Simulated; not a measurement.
# Ta2GaNi3: from a guess to a relaxed structure, part 2 of 2

Aim: relax a trial structure of Ta2GaNi3 and see where it ends.

DFT PBE, scalar-relativistic, plane waves, PAW.

## Step 4: Full relaxation

The end of the coarse run is made exact in the group found at a tolerance of 0.06 Å and reduced to its primitive cell.

The input, input.yaml:

```yaml
crystal:
  lattice:
    - [4.907269936, 0.0, 0.0]
    - [0.0, 4.907269936, 0.0]
    - [0.0, 0.0, 4.6403432934]
  atoms:
    - { symbol: Ta, position: [0.0, 0.5, 0.0] }
    - { symbol: Ta, position: [0.5, 0.0, 0.0] }
    - { symbol: Ga, position: [0.5, 0.5, 0.0] }
    - { symbol: Ni, position: [0.0, 0.0, 0.5], spin: 0.32 }
    - { symbol: Ni, position: [0.0, 0.5, 0.5] }
    - { symbol: Ni, position: [0.5, 0.0, 0.5] }
basis:
  ecutwfc: 420
kpoints:
  mp_grid: { grid: [8, 8, 8] }
hamiltonian:
  xc: pbe
scf:
  occupations: { method: gaussian, width: 0.1 }
output:
  forces: true
  stress: true
  eigenvalues: true
  populations: true
magnetization:
  spin_polarized: true
relax:
  adjacent_minimum: "off"
  f_tol: 0.01
  max_steps: 80
  cell: { stress_tol: 0.05 }
```

Run with:

```sh
$ dft run input.yaml --threads 1 --pin off --max-ram 2560MiB --backend cpu --events-out ev --progress --plain --runs-dir out
```

The log of the run:

```text
Warning: RAYON_NUM_THREADS=1 ignored (pool sized by the plan → 1); use --threads N
Engine: dft, aarch64-unknown-linux-gnu
Pseudopotentials: kind: paw
Pseudopotential: Ta, paw, valence charge 13, recommended cutoff 420 eV (normal), Ta.paw
Pseudopotential: Ga, paw, valence charge 13, recommended cutoff 420 eV (normal), Ga.paw
Pseudopotential: Ni, paw, valence charge 18, recommended cutoff 420 eV (normal), Ni.paw
Functional definition: PBE
  parameter kappa = 0.804
  parameter beta = 0.06672455060314922
  exchange = pbe_x(kappa = kappa, mu = beta*pi^2/3)
  correlation = pbe_c(beta = beta)
Crystal: 6 atoms, lattice volume = 111.745 Å³
Basis set: ecut = 420 eV, 2171 PW (Γ), exchange–correlation on 72×72×64 points (8 copies of the dense FFT grid, shifted against one another)
Bands: 56, of which v1, the nominal top of the filled ones, is band 47 counted from 1 (46 counted from 0)
Symmetry: 16 space group operations
Space group: P4/mmm (ITA 123), of the structure as read, at distance tolerance 4.8e-5 Å
Magnetic group: BNS 123.339 (UNI 999), of the structure as read, at distance tolerance 4.8e-5 Å
k-points: 75 of 512
Non-local potential: Ta, projectors of the file, l = 0: 3, l = 1: 2, l = 2: 2, l = 3: 1
Non-local potential: Ga, projectors of the file, l = 0: 2, l = 1: 2, l = 2: 3, l = 3: 1
Non-local potential: Ni, projectors of the file, l = 0: 3, l = 1: 2, l = 2: 3, l = 3: 1
PAW form: soft (Blöchl's): semilocal exchange-correlation on the pseudo side does not see the compensation charge
PAW one-centre angular grid: Ta, 590 points (default); XC on 64 Gauss nodes
PAW one-centre angular grid: Ga, 590 points (default); XC on 64 Gauss nodes
PAW one-centre angular grid: Ni, 590 points (default); XC on 64 Gauss nodes
Initial density: superposition of atomic densities (chi_scale 0.1, normalization cell)
Starting moments: Σ|m| = 0.32 μB on 1 of 6 sites
Initial wavefunctions: pseudopotential atomic-orbital guess
Functional: x = pbe(κ = 0.804, μ = 0.2195149727645171), c = pbe(β = 0.06672455060314922)
SCF iter   1: F=—  HF=-41155.798285 eV  |F-HF|=—  |Δ(HF+E_count)|=         —  Δρ=3.02e-2 (↑3.02e-2 ↓2.66e-2)  dr2=3.55e0  dr2_m=1.54e-2  M=0.351 μB ∫|m|=0.420 μB  β_m=0.30  ethr=3.10e-3  ⟨swp⟩=5.6  Hψ=27337  notcnv=0
Mixer restart at iter 1: flushing history
preconditioner: auto → Kerker (q_TF=auto, 2.646 Å⁻¹)  [metal: Δε(μ)=0.003 eV  Ē_g=6.350 eV  σ=0.100 eV  W_gap=0.02  n_scr=30 (ndim 8)  ℏωp=25.6 eV  f_vac=0.001  D(μ)=8.63/eV (n_scr^D=92)]
spin=Collinear: Kerker preconditioning applied to the charge; magnetization (m = ρ↑ − ρ↓) channel mixes plain (no charge-response kernel on spin).
SCF iter   2: F=—  HF=-41157.465326 eV  |F-HF|=—  |Δ(HF+E_count)|=    1.67e0  Δρ=2.36e-2 (↑2.36e-2 ↓2.12e-2)  dr2=2.68e0  dr2_m=6.59e-3  M=0.353 μB ∫|m|=0.404 μB  β_m=0.59  ethr=3.10e-3  ⟨swp⟩=2.0  Hψ=10633  notcnv=0  defer=417
SCF iter   3: F=—  HF=-41159.972681 eV  |F-HF|=—  |Δ(HF+E_count)|=    2.51e0  Δρ=1.05e-2 (↑7.73e-3 ↓1.05e-2)  dr2=4.03e-1  dr2_m=1.08e-2  M=0.309 μB ∫|m|=0.338 μB  β_m=0.67  ethr=2.88e-3  ⟨swp⟩=3.1  Hψ=13461  notcnv=0  defer=421
SCF iter   4: F=—  HF=-41159.916328 eV  |F-HF|=—  |Δ(HF+E_count)|=   5.64e-2  Δρ=1.26e-2 (↑1.26e-2 ↓1.05e-2)  dr2=4.42e-1  dr2_m=3.80e-3  M=0.300 μB ∫|m|=0.323 μB  β_m=0.55  ethr=4.34e-4  ⟨swp⟩=2.4  Hψ=17178  notcnv=0  defer=382
SCF iter   5: F=—  HF=-41159.863666 eV  |F-HF|=—  |Δ(HF+E_count)|=   5.27e-2  Δρ=4.64e-3 (↑4.46e-3 ↓4.64e-3)  dr2=5.66e-2  dr2_m=2.71e-3  M=0.286 μB ∫|m|=0.305 μB  β_m=0.63  ethr=4.34e-4  ⟨swp⟩=2.1  Hψ=14766  notcnv=0  defer=375
SCF iter   6: F=—  HF=-41159.879407 eV  |F-HF|=—  |Δ(HF+E_count)|=         —  Δρ=5.08e-3 (↑5.08e-3 ↓3.13e-3)  dr2=1.55e-2  dr2_m=1.41e-2  M=0.210 μB ∫|m|=0.224 μB  β_m=0.63  ethr=6.08e-5  ⟨swp⟩=2.1  Hψ=14574  notcnv=0  defer=352
Mixer restart at iter 6: flushing history
SCF iter   7: F=—  HF=-41159.878963 eV  |F-HF|=—  |Δ(HF+E_count)|=   4.44e-4  Δρ=3.10e-3 (↑2.25e-3 ↓3.10e-3)  dr2=5.22e-3  dr2_m=6.63e-3  M=0.182 μB ∫|m|=0.192 μB  β_m=0.79  ethr=1.67e-5  ⟨swp⟩=2.0  Hψ=12854  notcnv=0  defer=352
SCF iter   8: F=—  HF=-41159.878334 eV  |F-HF|=—  |Δ(HF+E_count)|=   6.29e-4  Δρ=2.84e-3 (↑2.84e-3 ↓1.49e-3)  dr2=1.31e-2  dr2_m=9.59e-4  M=0.178 μB ∫|m|=0.184 μB  β_m=0.81  ethr=5.62e-6  ⟨swp⟩=2.0  Hψ=15052  notcnv=0  defer=352
SCF iter   9: F=—  HF=-41159.879497 eV  |F-HF|=—  |Δ(HF+E_count)|=   1.16e-3  Δρ=2.80e-3 (↑1.36e-3 ↓2.80e-3)  dr2=1.27e-2  dr2_m=7.39e-4  M=0.139 μB ∫|m|=0.142 μB  β_m=0.57  ethr=5.62e-6  ⟨swp⟩=2.0  Hψ=16391  notcnv=0  defer=352
SCF iter  10: F=—  HF=-41159.877111 eV  |F-HF|=—  |Δ(HF+E_count)|=   2.39e-3  Δρ=1.17e-3 (↑3.68e-4 ↓1.17e-3)  dr2=1.42e-3  dr2_m=3.12e-4  M=0.132 μB ∫|m|=0.135 μB  β_m=0.79  ethr=5.62e-6  ⟨swp⟩=2.0  Hψ=12459  notcnv=0  defer=352
SCF iter  11: F=—  HF=-41159.877174 eV  |F-HF|=—  |Δ(HF+E_count)|=   6.28e-5  Δρ=7.00e-4 (↑5.05e-4 ↓7.00e-4)  dr2=1.04e-3  dr2_m=4.19e-5  M=0.093 μB ∫|m|=0.095 μB  β_m=0.71  ethr=1.53e-6  ⟨swp⟩=2.0  Hψ=12467  notcnv=0  defer=352
SCF iter  12: F=—  HF=-41159.877120 eV  |F-HF|=—  |Δ(HF+E_count)|=   5.44e-5  Δρ=4.32e-4 (↑2.66e-4 ↓4.32e-4)  dr2=3.28e-4  dr2_m=2.62e-5  M=0.087 μB ∫|m|=0.088 μB  β_m=0.67  ethr=1.12e-6  ⟨swp⟩=2.0  Hψ=12569  notcnv=0  defer=352
SCF iter  13: F=—  HF=-41159.877095 eV  |F-HF|=—  |Δ(HF+E_count)|=   2.51e-5  Δρ=2.65e-4 (↑2.65e-4 ↓2.07e-4)  dr2=1.31e-5  dr2_m=5.49e-5  M=0.082 μB ∫|m|=0.084 μB  β_m=0.29  ethr=3.52e-7  ⟨swp⟩=2.0  Hψ=11704  notcnv=0  defer=352
SCF iter  14: F=—  HF=-41159.877138 eV  |F-HF|=—  |Δ(HF+E_count)|=   4.28e-5  Δρ=1.73e-4 (↑1.73e-4 ↓1.41e-4)  dr2=8.62e-6  dr2_m=2.47e-5  M=0.070 μB ∫|m|=0.071 μB  β_m=0.92  ethr=1.40e-8  ⟨swp⟩=2.0  Hψ=12739  notcnv=0  defer=352
SCF iter  15: F=—  HF=-41159.877149 eV  |F-HF|=—  |Δ(HF+E_count)|=   1.18e-5  Δρ=1.45e-4 (↑1.45e-4 ↓9.56e-5)  dr2=6.04e-6  dr2_m=1.35e-5  M=0.047 μB ∫|m|=0.048 μB  β_m=0.88  ethr=9.27e-9  ⟨swp⟩=2.0  Hψ=14428  notcnv=0  defer=352
SCF iter  16: F=—  HF=-41159.877157 eV  |F-HF|=—  |Δ(HF+E_count)|=   7.52e-6  Δρ=9.53e-5 (↑4.38e-5 ↓9.53e-5)  dr2=1.56e-5  dr2_m=1.19e-6  M=0.020 μB ∫|m|=0.020 μB  β_m=0.90  ethr=6.50e-9  ⟨swp⟩=2.3  Hψ=15445  notcnv=0  defer=352
SCF iter  17: F=—  HF=-41159.877157 eV  |F-HF|=—  |Δ(HF+E_count)|=   4.80e-7  Δρ=3.13e-5 (↑2.36e-5 ↓3.13e-5)  dr2=2.32e-6  dr2_m=2.08e-7  M=0.007 μB ∫|m|=0.007 μB  β_m=0.95  ethr=6.50e-9  ⟨swp⟩=2.0  Hψ=14215  notcnv=0  defer=352
SCF iter  18: F=—  HF=-41159.877158 eV  |F-HF|=—  |Δ(HF+E_count)|=   4.90e-7  Δρ=1.57e-5 (↑1.57e-5 ↓1.43e-5)  dr2=8.18e-7  dr2_m=5.31e-8  M=0.003 μB ∫|m|=0.003 μB  β_m=0.81  ethr=2.50e-9  ⟨swp⟩=2.0  Hψ=12388  notcnv=0  defer=352
SCF iter  19: F=—  HF=-41159.877158 eV  |F-HF|=—  |Δ(HF+E_count)|=   2.68e-7  Δρ=1.06e-5 (↑1.06e-5 ↓9.11e-6)  dr2=5.03e-7  dr2_m=1.58e-8  M=0.002 μB ∫|m|=0.002 μB  β_m=0.90  ethr=8.80e-10  ⟨swp⟩=2.0  Hψ=12371  notcnv=0  defer=352
SCF iter  20: F=—  HF=-41159.877158 eV  |F-HF|=—  |Δ(HF+E_count)|=   1.24e-7  Δρ=1.41e-5 (↑1.03e-5 ↓1.41e-5)  dr2=5.89e-7  dr2_m=4.50e-9  M=-0.001 μB ∫|m|=0.001 μB  β_m=0.81  ethr=5.41e-10  ⟨swp⟩=2.0  Hψ=14064  notcnv=0  defer=352
SCF iter  21: F=—  HF=-41159.877158 eV  |F-HF|=—  |Δ(HF+E_count)|=   4.82e-8  Δρ=7.16e-6 (↑7.16e-6 ↓5.44e-6)  dr2=1.26e-7  dr2_m=1.44e-9  M=-0.000 μB ∫|m|=0.000 μB  β_m=0.84  ethr=5.41e-10  ⟨swp⟩=2.0  Hψ=12269  notcnv=0  defer=352
SCF iter  22: F=—  HF=-41159.877158 eV  |F-HF|=—  |Δ(HF+E_count)|=   2.93e-9  Δρ=3.60e-6 (↑3.60e-6 ↓2.18e-6)  dr2=2.94e-8  dr2_m=5.57e-10  M=-0.000 μB ∫|m|=0.000 μB  β_m=0.92  ethr=1.35e-10  ⟨swp⟩=1.8  Hψ=9131  notcnv=0  defer=352
SCF iter  23: F=—  HF=-41159.877158 eV  |F-HF|=—  |Δ(HF+E_count)|=  8.73e-11  Δρ=8.73e-7 (↑8.73e-7 ↓5.49e-7)  dr2=1.64e-9  dr2_m=6.52e-11  M=-0.000 μB ∫|m|=0.000 μB  β_m=0.96  ethr=3.16e-11  ⟨swp⟩=2.0  Hψ=10205  notcnv=0  defer=352
SCF iter  24: F=-41159.877158 eV  HF=-41159.877158 eV  |F-HF|=5.38e-9  |Δ(HF+E_count)|=  2.26e-10  Δρ=1.20e-6 (↑1.18e-6 ↓1.20e-6)  dr2=5.40e-9  dr2_m=5.27e-13  M=-0.000 μB ∫|m|=0.000 μB  ethr=1.76e-12  ⟨swp⟩=7.8  Hψ=26419  notcnv=0
WARN: the starting moments were not kept: the SCF closed with an absolute magnetisation of 2.0e-5 μB, where they sum to 0.32 μB in size (1 site). That is at most 0.1 of that sum. Measured as dr2_m measures the in/out step, that magnetisation stands 2.6e-10 eV from none, at or under the dr2_threshold of 1.0e-7 eV: it is no larger than a step whose dr2_m would equal this threshold. The system may hold no moment; this SCF shows only that its start led to no more than that. To try another start: raise the starting moments (crystal.atoms[].spin, magnetization.per_species, magnetization.initial_magnetization, or on a non-collinear deck that types none of these the spinor_matrix: blocks that start its atoms; where the total moment is fixed, keep their sum and leave initial_magnetization as it is; typed ones take the place of any that the run laid by itself, positive ones on a crystal's lanthanoids without a Hubbard term where scf.initial_density.shell_occupations: [] is typed) or, if the notice of its spin-set hold's release reads "site moments contracting" or "site moments show no strong build", lengthen the hold (scf.mixing.spin_hold: { on: { confirm: 4 } }). Each may lead to a state that holds a moment. A second SCF, from the converged charge density, with the starting moments and any scf.initial_density.shell_occupations laid on it anew, would have followed, and was not run: the deck does not ask for one (magnetization.retry_lost_moments is false, the default). To let it run, set magnetization.retry_lost_moments: true and run the deck again, where that key's refused combinations let it; where memory then withholds it, that run's warning says so.
SCF 1 converged in 24 iterations: F = -41159.877158 eV  dr2 = 5.40e-9
relax step   1: F+E_penalty+E_count = -41159.87715761 eV  Δ(F+E_penalty+E_count) = +0.000e0 eV  max|allowed force component| = 4.713e-29 eV/Å  Δτ_max = 0.0000 Å  P = -0.507 GPa  Ω = 111.745 Å³  (24 SCF iters, dr2 threshold 1.00e-7 eV, accepted)
[... 20 lines left out ...]
relax step   2: F+E_penalty+E_count = -41159.87947454 eV  Δ(F+E_penalty+E_count) = -2.317e-3 eV  max|allowed force component| = 1.358e-28 eV/Å  Δτ_max = 0.0000 Å  P = -0.067 GPa  Ω = 111.325 Å³  energy of the carried Pulay correction = +1.427e-4 eV  (11 SCF iters, dr2 threshold 6.00e-7 eV, accepted)
[... 15 lines left out ...]
relax step   3: F+E_penalty+E_count = -41159.87968890 eV  Δ(F+E_penalty+E_count) = -2.144e-4 eV  max|allowed force component| = 1.043e-28 eV/Å  Δτ_max = 0.0000 Å  P = +0.010 GPa  Ω = 111.267 Å³  energy of the carried Pulay correction = +1.686e-4 eV  (9 SCF iters, dr2 threshold 3.46e-7 eV, accepted)
[... 21 lines left out ...]
relax step   4: F+E_penalty+E_count = -41159.87952448 eV  Δ(F+E_penalty+E_count) = +1.644e-4 eV  max|allowed force component| = 1.112e-28 eV/Å  Δτ_max = 0.0000 Å  P = +0.010 GPa  Ω = 111.267 Å³  stress off target by 1.11e-2 GPa  SCF on the basis re-selected at this cell (its energy is not comparable with the rows above)  (15 SCF iters)
basis re-selected at this cell: Δ(F+E_penalty+E_count) = +1.644e-4 eV, ΔP = -0.000 GPa vs the last step (what re-selecting the basis moved, of the pressure what is left beyond the Pulay correction that the steps carried, after the strain that the cell walked since its last selection, with what the two solves' SCF thresholds leave and, on support functions, any second-order correction that the steps lacked; it is no measure of the basis error at this ecutwfc). This SCF's stress stands 1.11e-2 GPa from its target on what of the cell is left free (relax.cell.stress_tol is 5.00e-2 GPa) and its largest allowed force component is 1.11e-28 eV/Å (relax.f_tol is 1.00e-2 eV/Å): within both
SCF converged after 15 iterations
Magnetization: 0.0000 μB (46.5000 up, 46.5000 down)
Absolute magnetization: 0.0000 μB (∫|ρ↑−ρ↓|, with the PAW one-centre terms)
Spin contamination: 0.0000 ħ² per cell (⟨S²⟩ above its minimum at these occupations)
Per-site moments (μB) at R_I (Å): [(8.439412780713647e-8, 0.95254225501052), (8.43941281388171e-8, 0.95254225501052), (1.4551272444323365e-9, 1.0123551790891814), (2.424820187677419e-7, 1.0123551790891814), (7.485505017907351e-8, 0.95254225501052), (7.485505013576248e-8, 0.95254225501052)]
Free energy (F): -41159.879524 eV
Harris-Foulkes:  -41159.879524 eV  (|F-HF|=2.18e-11)
Internal energy: -41159.834280 eV  (E = F + TS)
E sigma→0 (E₀):  -41159.856902 eV
Entropy (-TS):   -0.045245 eV (-7.541 meV/atom)
Fermi energy:    12.176537 eV
--- Per-component energies (eV) ---
  E_band       = -1554.868792
  E_kinetic    = 1690.046483
  E_local      = -17211.433189  (includes V_loc(G=0)·N_el)
  E_nonlocal   = 2367.093795
  E_hartree    = 7301.887258
  E_xc         = -754.435257
  E_vxc        = -785.620916  (∫ρ·V_xc dr)
  E_paw        = -23673.816729  (= ΣΔE_a)
  E_vpaw       = -2218.731289  (= ΣTr[D̂ρ^β])
  E_aug_tail   = 0.001805  (compensation charges beyond the density's cutoff)
  E_ewald      = -10879.178445
  E_smearing   = -0.045245  (= −TS)
  E_closure    = -0.000000  (closes the sum)
  Σ components = -41159.879524   (vs F -41159.879524, Δ=0.00e0)
--- Forces (eV/Å), atoms counted from 1 ---
  atom   1  Ta     0.00000000    -0.00000000     0.00000000
  atom   2  Ta     0.00000000     0.00000000     0.00000000
  atom   3  Ga     0.00000000     0.00000000     0.00000000
  atom   4  Ni    -0.00000000    -0.00000000     0.00000000
  atom   5  Ni     0.00000000    -0.00000000     0.00000000
  atom   6  Ni     0.00000000     0.00000000     0.00000000
  max |Σ_I F_I| component: 2.99e-28 eV/Å
--- Stress (GPa, compression-positive) ---
        0.011129       0.000000       0.000000
        0.000000       0.011129       0.000000
        0.000000       0.000000       0.007911
  P = ⅓ Tr σ = 0.0101 GPa (0.101 kbar)
--- Band table (eV; the first three rows and the last of 150) ---
  k-point 0 ↑: bands = ["-90.9293", "-90.9290", "-90.3781", "-56.0983", "-56.0912", "-51.9708", "-51.9705", "-51.1471", "-51.1471", "-50.9080", "-50.9080", "-50.8332", "-50.7363", "-50.7363", "-22.6696", "-22.6696", "-22.6547", "-22.6339", "-22.5518", "-22.5518", "-2.5272", "-2.3718", "-2.3442", "-2.3106", "-2.3106", "3.7149", "7.0978", "7.8463", "8.5161", "8.7684", "8.7684", "9.5806", "9.5806", "9.6114", "9.6194", "9.9690", "10.9053", "11.3911", "11.3913", "11.5468", "11.5468", "11.5843", "11.5843", "11.6970", "12.0781", "12.3008", "12.5921", "13.7115", "13.8394", "13.8394", "14.2441", "14.7937", "14.7937", "15.5041", "16.0288", "16.0288"]
[... 3 lines left out ...]
--- Relaxed structure (3 steps of the walk, 3 accepted, 1 SCFs on fresh bases) ---
  F+E_penalty+E_count = -41159.87952448 eV   max|allowed force component| = 1.112e-28 eV/Å   (the final SCF, on the basis selected at the relaxed cell)
  cell:  # Å, volume = 111.2675 Å³
    - [4.908388747099062, 6.131787837753179e-36, 0.0]
    - [6.131787837753179e-36, 4.908388747099062, 0.0]
    - [0.0, 0.0, 4.618386690960098]
  atoms:
    - { symbol: Ta, position: [-4.391592483425038e-35, 0.49999999999999994, 0.0] }
    - { symbol: Ta, position: [0.49999999999999994, -2.031311141424236e-36, 0.0] }
    - { symbol: Ga, position: [0.49999999999999994, 0.49999999999999994, 0.0] }
    - { symbol: Ni, position: [2.7467414805422063e-35, 5.289074292764992e-36, 0.49999999999999994] }
    - { symbol: Ni, position: [-4.636882885408342e-35, 0.49999999999999994, 0.49999999999999994] }
    - { symbol: Ni, position: [0.49999999999999994, 4.215928784088037e-37, 0.49999999999999994] }
--- Löwdin populations: 6 sites ---
  site symbol       q [e]    m [muB]
     0     Ta     12.7343     0.0000
     1     Ta     12.7343     0.0000
     2     Ga     13.7536     0.0000
     3     Ni     17.7425     0.0000
     4     Ni     17.6984     0.0000
     5     Ni     17.6984     0.0000
  spilling = 0.006866 (of n_electrons = 93.000000)
```

It took 7 min on 1 thread of Arm Neoverse V1, shared host; peak memory 0.9 GiB.

Step by step:

| step | energy from step 1 (eV/cell) | largest force component (eV/Å) | pressure (GPa) | volume (Å³) |
| --- | --- | --- | --- | --- |
| 1 | 0.0000 | 0.0000 | -0.51 | 111.75 |
| 2 | -0.0023 | 0.0000 | -0.07 | 111.33 |
| 3 | -0.0025 | 0.0000 | 0.01 | 111.27 |
| 4 | -0.0024 | 0.0000 | 0.01 | 111.27 |

Step 1 is the start. Step 4 repeats the geometry before it on a plane-wave basis chosen anew for that cell, so its energy need not be comparable with the rows above.

|  | before | after | change |
| --- | --- | --- | --- |
| a (Å) | 4.907 | 4.908 | 0.0 % |
| b (Å) | 4.907 | 4.908 | 0.0 % |
| c (Å) | 4.640 | 4.618 | -0.5 % |
| volume (Å³/atom) | 18.62 | 18.54 | -0.4 % |
| shortest distance (Å) | 2.320 | 2.309 | -0.5 % |
| space group (0.01 Å) | P4/mmm | P4/mmm | same |

Forces and stress were held to the start's 16 operations: a distortion of lower symmetry was not tested.

By site:

| atom | Löwdin electrons |
| --- | --- |
| Ta1 | 12.73 |
| Ta2 | 12.73 |
| Ga3 | 13.75 |
| Ni4 | 17.74 |
| Ni5 | 17.70 |
| Ni6 | 17.70 |

The Löwdin counts miss 0.64 of the 93 electrons, which the atomic orbitals do not span, so they are no charges.

## Step 5: A further run, with the input changed

The input, input.yaml:

```yaml
crystal:
  lattice:
    - [4.9083887471, 0.0, 0.0]
    - [0.0, 4.9083887471, 0.0]
    - [0.0, 0.0, 4.618386691]
  atoms:
    - { symbol: Ta, position: [0.0, 0.5, 0.0] }
    - { symbol: Ta, position: [0.5, 0.0, 0.0] }
    - { symbol: Ga, position: [0.5, 0.5, 0.0] }
    - { symbol: Ni, position: [0.0, 0.0, 0.5], spin: 0.32 }
    - { symbol: Ni, position: [0.0, 0.5, 0.5] }
    - { symbol: Ni, position: [0.5, 0.0, 0.5] }
basis:
  ecutwfc: 420
kpoints:
  mp_grid: { grid: [8, 8, 8] }
hamiltonian:
  xc: pbe
scf:
  occupations: { method: gaussian, width: 0.1 }
  conv_thr: 0.3
  max_iter: 100
output:
  forces: true
  eigenvalues: true
  stress: true
magnetization:
  spin_polarized: true
```

Run with:

```sh
$ dft run input.yaml --threads 1 --pin off --max-ram 2560MiB --backend cpu --events-out ev --progress --plain --runs-dir out
```

The log of the run:

```text
Error: YAML parse error: error: line 21 column 3: unknown field `conv_thr`, expected one of max_iter, algorithm, n_extra_bands, self_checks, convergence, lower_state_search, omitted_lower_state_checks, lower_solution_reach, mixing, occupations, eigensolver, initial_density, exx
  --> <input>:21:3
   |
19 | scf:
20 |   occupations: { method: gaussian, width: 0.1 }
21 |   conv_thr: 0.3
   |   ^ unknown field `conv_thr`, expected one of max_iter, algorithm, n_extra_bands, self_checks, convergence, lower_state_search, omitted_lower_state_checks, lower_solution_reach, mixing, occupations, eigensolver, initial_density, exx
22 |   max_iter: 100
23 | output:
   |
```

Run time: 0.04 s. Hardware: 1 thread of Arm Neoverse V1, shared host; peak memory 0.021 GiB.

## Step 6: Why it ended so

The run ended at the input check. The line that matters: «line 21 column 3: unknown field `conv_thr`, expected one of max_iter, algorithm, n_extra_bands, self_checks, convergence, ...»

In the input, scf.conv_thr is 0.3; scf.max_iter is 100. The input holds a keyword that this program doesn't have at that place; such names come from other codes or other sections.


## Step 7: Summary of results

This closing draws on all 2 parts. Changes of volume or cell count from the first structure of part 1.

| quantity | value |
| --- | --- |
| symmetry at the end (tolerance 0.05 Å) | space group P4/mmm (No. 123) |
| conventional cell | a = 4.908 Å, b = 4.908 Å, c = 4.618 Å, α = 90.00°, β = 90.00°, γ = 90.00° |
| volume | 18.54 Å³/atom |
| energy over the elements | +1.14 eV/atom |
| gap on the mesh | none (metal) |

**Reading.** The space group P4/mmm (No. 123) is kept, and the volume per atom grows by 35.3 % from the first guess. The formation energy is positive, so the separate elements lie lower. No finished test with a distortion of lower symmetry is shown, so the end may be a saddle point. The runs treat Ta without spin-orbit coupling. Other magnetic orders were not searched.
